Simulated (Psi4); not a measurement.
# GeH3 (SMILES [GeH3]) at UHSE06/def2-TZVPP

What is the vertical doublet–quartet gap of GeH3 at UHSE06/def2-TZVPP? 

Program for the calculation: Psi4 1.11.

### 1 The molecule

GeH3: 4 atoms, total charge 0, spin state doublet. SMILES: `[GeH3]`. The coordinates come from a PBE0-D4/def2-TZVP relaxation.

Bond lengths: Ge1–H2 1.539 Å, Ge1–H3 1.539 Å, Ge1–H4 1.539 Å. Angles: H2–Ge1–H3 111.1°, H2–Ge1–H4 111.1°, H3–Ge1–H4 111.1°.

### 2 Energy and gradient at UHSE06/def2-TZVPP

The input, geh3.py:

```python
import psi4

psi4.set_memory('2200 MB')
psi4.set_num_threads(1)
psi4.core.set_output_file('output.dat', False)

molecule = psi4.geometry("""
0 2
Ge
H 1 1.539089
H 1 1.539135 2 111.11836
H 1 1.539106 2 111.11762 3 124.27885
symmetry c1
no_reorient
no_com
""")

psi4.set_options({
    'basis': 'def2-TZVPP',
    'reference': 'uks',
    'puream': True,
    'e_convergence': 1e-09,
    'd_convergence': 1e-08,
    'scf_type': 'pk',
    'dft_radial_points': 99,
    'dft_spherical_points': 590,
    'maxiter': 100,
})

result = psi4.gradient("hse06", molecule=molecule)
print('gradient / Eh bohr^-1')
print(result.np.round(6))
```

Run with:

```sh
$ python geh3.py
```

output.dat:

```text
gradient() will perform analytic gradient computation.

   => Loading Basis Set <=

    Name: DEF2-TZVPP
    Role: ORBITAL
    Keyword: BASIS

         ---------------------------------------------------------
                                   SCF
                              UKS Reference
                        1 Threads,   2098 MiB Core
         ---------------------------------------------------------

  ==> Geometry <==

    Molecular point group: c1
    Full point group: C1

    Geometry (in Angstrom), charge = 0, multiplicity = 2:

       Center              X                  Y                   Z               Mass
    ------------   -----------------  -----------------  -----------------  -----------------
         GE          -0.015539059309    -0.008214084021    -0.005632560375    73.921177761000
         H           -0.015539059309    -0.008214084021     1.533456439625     1.007825032230
         H           -0.015539059309     1.427549729148    -0.560176355779     1.007825032230
         H            1.170825126963    -0.816855308138    -0.560147363989     1.007825032230

  Running in c1 symmetry.

  Rotational constants: A =      4.33544  B =      4.33525  C =      2.59543 [cm^-1]
  Rotational constants: A = 129973.11459  B = 129967.66223  C =  77809.04470 [MHz]
  Nuclear repulsion =   33.632093081797727

  Charge       = 0
  Multiplicity = 2
  Electrons    = 35
  Nalpha       = 18
  Nbeta        = 17

  ==> Algorithm <==

  SCF Algorithm Type is PK.
  DIIS enabled.
  MOM disabled.
  Fractional occupation disabled.
  Guess Type is SAD.
  Energy threshold   = 1.00e-09
  Density threshold  = 1.00e-08
  Integral threshold = 1.00e-12

  ==> Primary Basis <==

  Basis Set: DEF2-TZVPP
    Blend: DEF2-TZVPP
    Number of shells: 34
    Number of basis functions: 90
    Number of Cartesian functions: 100
    Spherical Harmonics?: true
    Max angular momentum: 3

  ==> DFT Potential <==

   => LibXC <=

    Version 7.1.2

   => Composite Functional: HSE06 <=

    HSE06 Hyb-GGA Exchange-Correlation Functional

    Deriv               =              1
    GGA                 =           TRUE
    Meta                =          FALSE

    Exchange Hybrid     =           TRUE
    MP2 Hybrid          =          FALSE

   => Exchange Functionals <=

    1.0000   short-range part of the PBE (default w=0 gives PBEh) [omega = 0.1100]
    -0.2500   short-range part of the PBE (default w=0 gives PBEh) [omega = 0.1100]

   => Exact (HF) Exchange <=

    -0.2500            HF,LR [omega = 0.1100]
    0.2500               HF

   => Correlation Functionals <=

    1.0000   Perdew, Burke & Ernzerhof

   => LibXC Density Thresholds  <==

    XC_HYB_GGA_XC_HSE06:  1.00E-15

   => Molecular Quadrature <=

    Radial Scheme          =       TREUTLER
    Pruning Scheme         =           NONE
    Nuclear Scheme         =       TREUTLER

    Blocking Scheme        =         OCTREE
    BS radius alpha        =              1
    Pruning alpha          =              1
    Radial Points          =             99
    Spherical Points       =            590
    Total Points           =         222748
    Total Blocks           =           1651
    Max Points             =            256
    Max Functions          =             90
    Weights Tolerance      =       1.00E-15

  ==> Integral Setup <==

  Using in-core PK algorithm.
   Calculation information:
      Number of atoms:                   4
      Number of AO shells:              34
      Number of primitives:             62
      Number of atomic orbitals:       100
      Number of basis functions:        90

      Integral cutoff                 1.00e-12
      Number of threads:                 1

  Performing in-core PK
  Using 25159680 doubles for integral storage.
  We computed 177292 shell quartets total.
  Whereas there are 177310 unique shell quartets.

  Computing range-separated integrals for PK
  We computed 177292 wK shell quartets total.
  Whereas there are 177310 wK unique shell quartets.

  ==> DiskJK: Disk-Based J/K Matrices <==

    J tasked:                  Yes
    K tasked:                  Yes
    wK tasked:                 Yes
    Omega:               1.100E-01
    Memory [MiB]:             1060
    Schwarz Cutoff:          1E-12

  Cached 100.0% of DFT collocation blocks in 0.501 [GiB].

  Minimum eigenvalue in the overlap matrix is 6.3347418774E-03.
  Reciprocal condition number of the overlap matrix is 1.3641406060E-03.
    Using symmetric orthogonalization.

  ==> Pre-Iterations <==

  SCF Guess: Superposition of Atomic Densities via on-the-fly atomic UHF (no occupation information).

   -------------------------
    Irrep   Nso     Nmo
   -------------------------
     A         90      90
   -------------------------
    Total      90      90
   -------------------------

  ==> Iterations <==

                        Total Energy        Delta E     RMS |[F,P]|

   @UKS iter SAD: -2075.16640535498891   -2.07517e+03   0.00000e+00
   @UKS iter   1: -2076.81658814174534   -1.65018e+00   3.46981e-02 ADIIS/DIIS
   @UKS iter   2: -2070.12133913665957    6.69525e+00   8.73914e-02 ADIIS/DIIS
   @UKS iter   3: -2078.21932749691769   -8.09799e+00   1.48887e-02 ADIIS/DIIS
   @UKS iter   4: -2078.47340114657391   -2.54074e-01   1.01448e-03 ADIIS/DIIS
   @UKS iter   5: -2078.47430423490550   -9.03088e-04   1.27749e-04 ADIIS/DIIS
   @UKS iter   6: -2078.47438088549461   -7.66506e-05   1.19505e-05 DIIS
   @UKS iter   7: -2078.47438144812850   -5.62634e-07   1.09070e-06 DIIS
   @UKS iter   8: -2078.47438142673809    2.13904e-08   3.00021e-07 DIIS
   @UKS iter   9: -2078.47438142854480   -1.80671e-09   8.07832e-08 DIIS
   @UKS iter  10: -2078.47438142861847   -7.36691e-11   3.61765e-08 DIIS
   @UKS iter  11: -2078.47438144296120   -1.43427e-08   4.72644e-09 DIIS
   @UKS iter  12: -2078.47438144296166   -4.54747e-13   8.09973e-10 DIIS
  Energy and wave function converged.

  ==> Post-Iterations <==

   Electrons on quadrature grid:
      Nalpha   =   17.9999999781 ; deviation = -2.192e-08
      Nbeta    =   16.9999999922 ; deviation = -7.772e-09
      Ntotal   =   34.9999999703 ; deviation = -2.969e-08

   @Spin Contamination Metric:   1.993426184E-03
   @S^2 Expected:                7.500000000E-01
   @S^2 Observed:                7.519934262E-01
   @S   Expected:                5.000000000E-01
   @S   Observed:                5.000000000E-01

    Orbital Energies [Eh]
    ---------------------

    Alpha Occupied:

       1A   -399.091400     2A    -49.902057     3A    -44.377017
       4A    -44.374534     5A    -44.374534     6A     -6.272338
       7A     -4.428091     8A     -4.422243     9A     -4.422243
      10A     -1.220293    11A     -1.219469    12A     -1.219469
      13A     -1.215455    14A     -1.215455    15A     -0.556285
      16A     -0.348159    17A     -0.348157    18A     -0.216071

    Alpha Virtual:

      19A      0.017416    20A      0.034975    21A      0.034977
      22A      0.135370    23A      0.159629    24A      0.159630
      25A      0.188716    26A      0.188717    27A      0.277717
      28A      0.334375    29A      0.354972    30A      0.354974
      31A      0.400979    32A      0.489430    33A      0.489437
      34A      0.613643    35A      0.674253    36A      0.674256
      37A      0.780164    38A      0.818161    39A      0.818163
      40A      0.892254    41A      0.911838    42A      0.911844
      43A      1.022523    44A      1.022531    45A      1.133557
      46A      1.193196    47A      1.218987    48A      1.218989
      49A      1.326282    50A      1.326289    51A      1.370657
      52A      1.481813    53A      1.490343    54A      1.490349
      55A      2.392478    56A      2.392482    57A      2.438770
      58A      2.605022    59A      2.605023    60A      2.630997
      61A      2.692647    62A      2.692650    63A      3.134862
      64A      3.171495    65A      3.171500    66A      3.294578
      67A      3.294581    68A      3.302801    69A      3.452852
      70A      3.551191    71A      3.551193    72A      3.589169
      73A      3.589172    74A      3.633524    75A      3.681174
      76A      3.766071    77A      3.784226    78A      3.784242
      79A      3.926535    80A      3.928779    81A      3.928792
      82A      4.013090    83A      4.090761    84A      4.090777
      85A      4.319368    86A      4.464388    87A      4.464456
      88A      5.003831    89A      5.003874    90A      6.396086

    Beta Occupied:

       1A   -399.089991     2A    -49.901502     3A    -44.374647
       4A    -44.374149     5A    -44.374149     6A     -6.269870
       7A     -4.422113     8A     -4.421295     9A     -4.421295
      10A     -1.216213    11A     -1.216213    12A     -1.215316
      13A     -1.213774    14A     -1.213774    15A     -0.532379
      16A     -0.339741    17A     -0.339738

    Beta Virtual:

      18A     -0.115861    19A      0.026727    20A      0.050303
      21A      0.050304    22A      0.166201    23A      0.179868
      24A      0.179869    25A      0.194158    26A      0.194159
      27A      0.313511    28A      0.356975    29A      0.367758
      30A      0.367760    31A      0.409981    32A      0.503191
      33A      0.503198    34A      0.616266    35A      0.689316
      36A      0.689319    37A      0.800066    38A      0.828421
      39A      0.828424    40A      0.918693    41A      0.940779
      42A      0.940785    43A      1.038176    44A      1.038185
      45A      1.168251    46A      1.207053    47A      1.236888
      48A      1.236891    49A      1.354462    50A      1.354469
      51A      1.379052    52A      1.495050    53A      1.500467
      54A      1.500472    55A      2.399249    56A      2.399254
      57A      2.450638    58A      2.619975    59A      2.619975
      60A      2.650087    61A      2.701390    62A      2.701392
      63A      3.140227    64A      3.175536    65A      3.175541
      66A      3.299484    67A      3.299487    68A      3.311280
      69A      3.460962    70A      3.554632    71A      3.554634
      72A      3.596997    73A      3.596999    74A      3.636667
      75A      3.689926    76A      3.776371    77A      3.788171
      78A      3.788187    79A      3.932571    80A      3.936386
      81A      3.936399    82A      4.024465    83A      4.094589
      84A      4.094605    85A      4.324312    86A      4.468843
      87A      4.468910    88A      5.010529    89A      5.010572
      90A      6.402789

    Final Occupation by Irrep:
              A
    DOCC [    17 ]
    SOCC [     1 ]
    NA   [    18 ]
    NB   [    17 ]

  @UKS Final Energy: -2078.47438144296166

   => Energetics <=

    Nuclear Repulsion Energy =             33.6320930817977271
    One-Electron Energy =               -2963.2598171940521752
    Two-Electron Energy =                 911.9283148908738212
    DFT Exchange-Correlation Energy =     -60.7749722215811587
    Empirical Dispersion Energy =           0.0000000000000000
    VV10 Nonlocal Energy =                  0.0000000000000000
    Total Energy =                      -2078.4743814429616577

  UHF NO Occupations:
  HONO-2 :   16  A 1.9998419
  HONO-1 :   17  A 1.9993480
  HONO-0 :   18  A 1.0000000
  LUNO+0 :   19  A 0.0006520
  LUNO+1 :   20  A 0.0001581
  LUNO+2 :   21  A 0.0001581
  LUNO+3 :   22  A 0.0000102

Computation Completed

Properties will be evaluated at   0.000000,   0.000000,   0.000000 [a0]

Properties computed using the SCF density matrix

 Multipole Moments:

 ------------------------------------------------------------------------------------
     Multipole            Electronic (a.u.)      Nuclear  (a.u.)        Total (a.u.)
 ------------------------------------------------------------------------------------

 L = 1.  Multiply by 2.5417464519 to convert [e a0] to [Debye]
 Dipole X            :         -1.2244964            1.2141436           -0.0103528
 Dipole Y            :         -0.6472916            0.6418070           -0.0054846
 Dipole Z            :         -0.4438396            0.4400998           -0.0037398
 Magnitude           :                                                    0.0122983

 ------------------------------------------------------------------------------------

	total time  =         20 seconds =       0.33 minutes

         ------------------------------------------------------------
                                   SCF GRAD
         ------------------------------------------------------------

  ==> Geometry <==

    Molecular point group: c1
    Full point group: C1

    Geometry (in Angstrom), charge = 0, multiplicity = 2:

       Center              X                  Y                   Z               Mass
    ------------   -----------------  -----------------  -----------------  -----------------
         GE          -0.015539059309    -0.008214084021    -0.005632560375    73.921177761000
         H           -0.015539059309    -0.008214084021     1.533456439625     1.007825032230
         H           -0.015539059309     1.427549729148    -0.560176355779     1.007825032230
         H            1.170825126963    -0.816855308138    -0.560147363989     1.007825032230

  Nuclear repulsion =   33.632093081797727

  ==> Basis Set <==

  Basis Set: DEF2-TZVPP
    Blend: DEF2-TZVPP
    Number of shells: 34
    Number of basis functions: 90
    Number of Cartesian functions: 100
    Spherical Harmonics?: true
    Max angular momentum: 3

  ==> DirectJKGrad: Integral-Direct SCF Gradients <==

    Gradient:                    1
    J tasked:                  Yes
    K tasked:                  Yes
    wK tasked:                 Yes
    Omega:               1.100E-01
    Integrals threads:           1
    Schwarz Cutoff:          1E-12

  ==> DFT Potential <==

   => LibXC <=

    Version 7.1.2

   => Composite Functional: HSE06 <=

    HSE06 Hyb-GGA Exchange-Correlation Functional

    Deriv               =              1
    GGA                 =           TRUE
    Meta                =          FALSE

    Exchange Hybrid     =           TRUE
    MP2 Hybrid          =          FALSE

   => Exchange Functionals <=

    1.0000   short-range part of the PBE (default w=0 gives PBEh) [omega = 0.1100]
    -0.2500   short-range part of the PBE (default w=0 gives PBEh) [omega = 0.1100]

   => Exact (HF) Exchange <=

    -0.2500            HF,LR [omega = 0.1100]
    0.2500               HF

   => Correlation Functionals <=

    1.0000   Perdew, Burke & Ernzerhof

   => LibXC Density Thresholds  <==

    XC_HYB_GGA_XC_HSE06:  1.00E-15

   => Molecular Quadrature <=

    Radial Scheme          =       TREUTLER
    Pruning Scheme         =           NONE
    Nuclear Scheme         =       TREUTLER

    Blocking Scheme        =         OCTREE
    BS radius alpha        =              1
    Pruning alpha          =              1
    Radial Points          =             99
    Spherical Points       =            590
    Total Points           =         222748
    Total Blocks           =           1651
    Max Points             =            256
    Max Functions          =             90
    Weights Tolerance      =       1.00E-15

  -Total Gradient:
     Atom            X                  Y                   Z
    ------   -----------------  -----------------  -----------------
       1       -0.000121967363    -0.000072844215    -0.000035947924
       2        0.000009138183     0.000004239286     0.000095067802
       3        0.000008473615     0.000104256629    -0.000035216793
       4        0.000083777646    -0.000046870066    -0.000031261551

	total time  =          6 seconds =       0.10 minutes
```

On the terminal:

```text
gradient / Eh bohr^-1
[[-1.22e-04 -7.30e-05 -3.60e-05]
 [ 9.00e-06  4.00e-06  9.50e-05]
 [ 8.00e-06  1.04e-04 -3.50e-05]
 [ 8.40e-05 -4.70e-05 -3.10e-05]]
```

Run time: 27 s. Hardware: 1 thread of Intel Xeon 6975P-C (Granite Rapids), shared host; peak memory 0.95 GiB.

(Continued in part 2 of 2.)
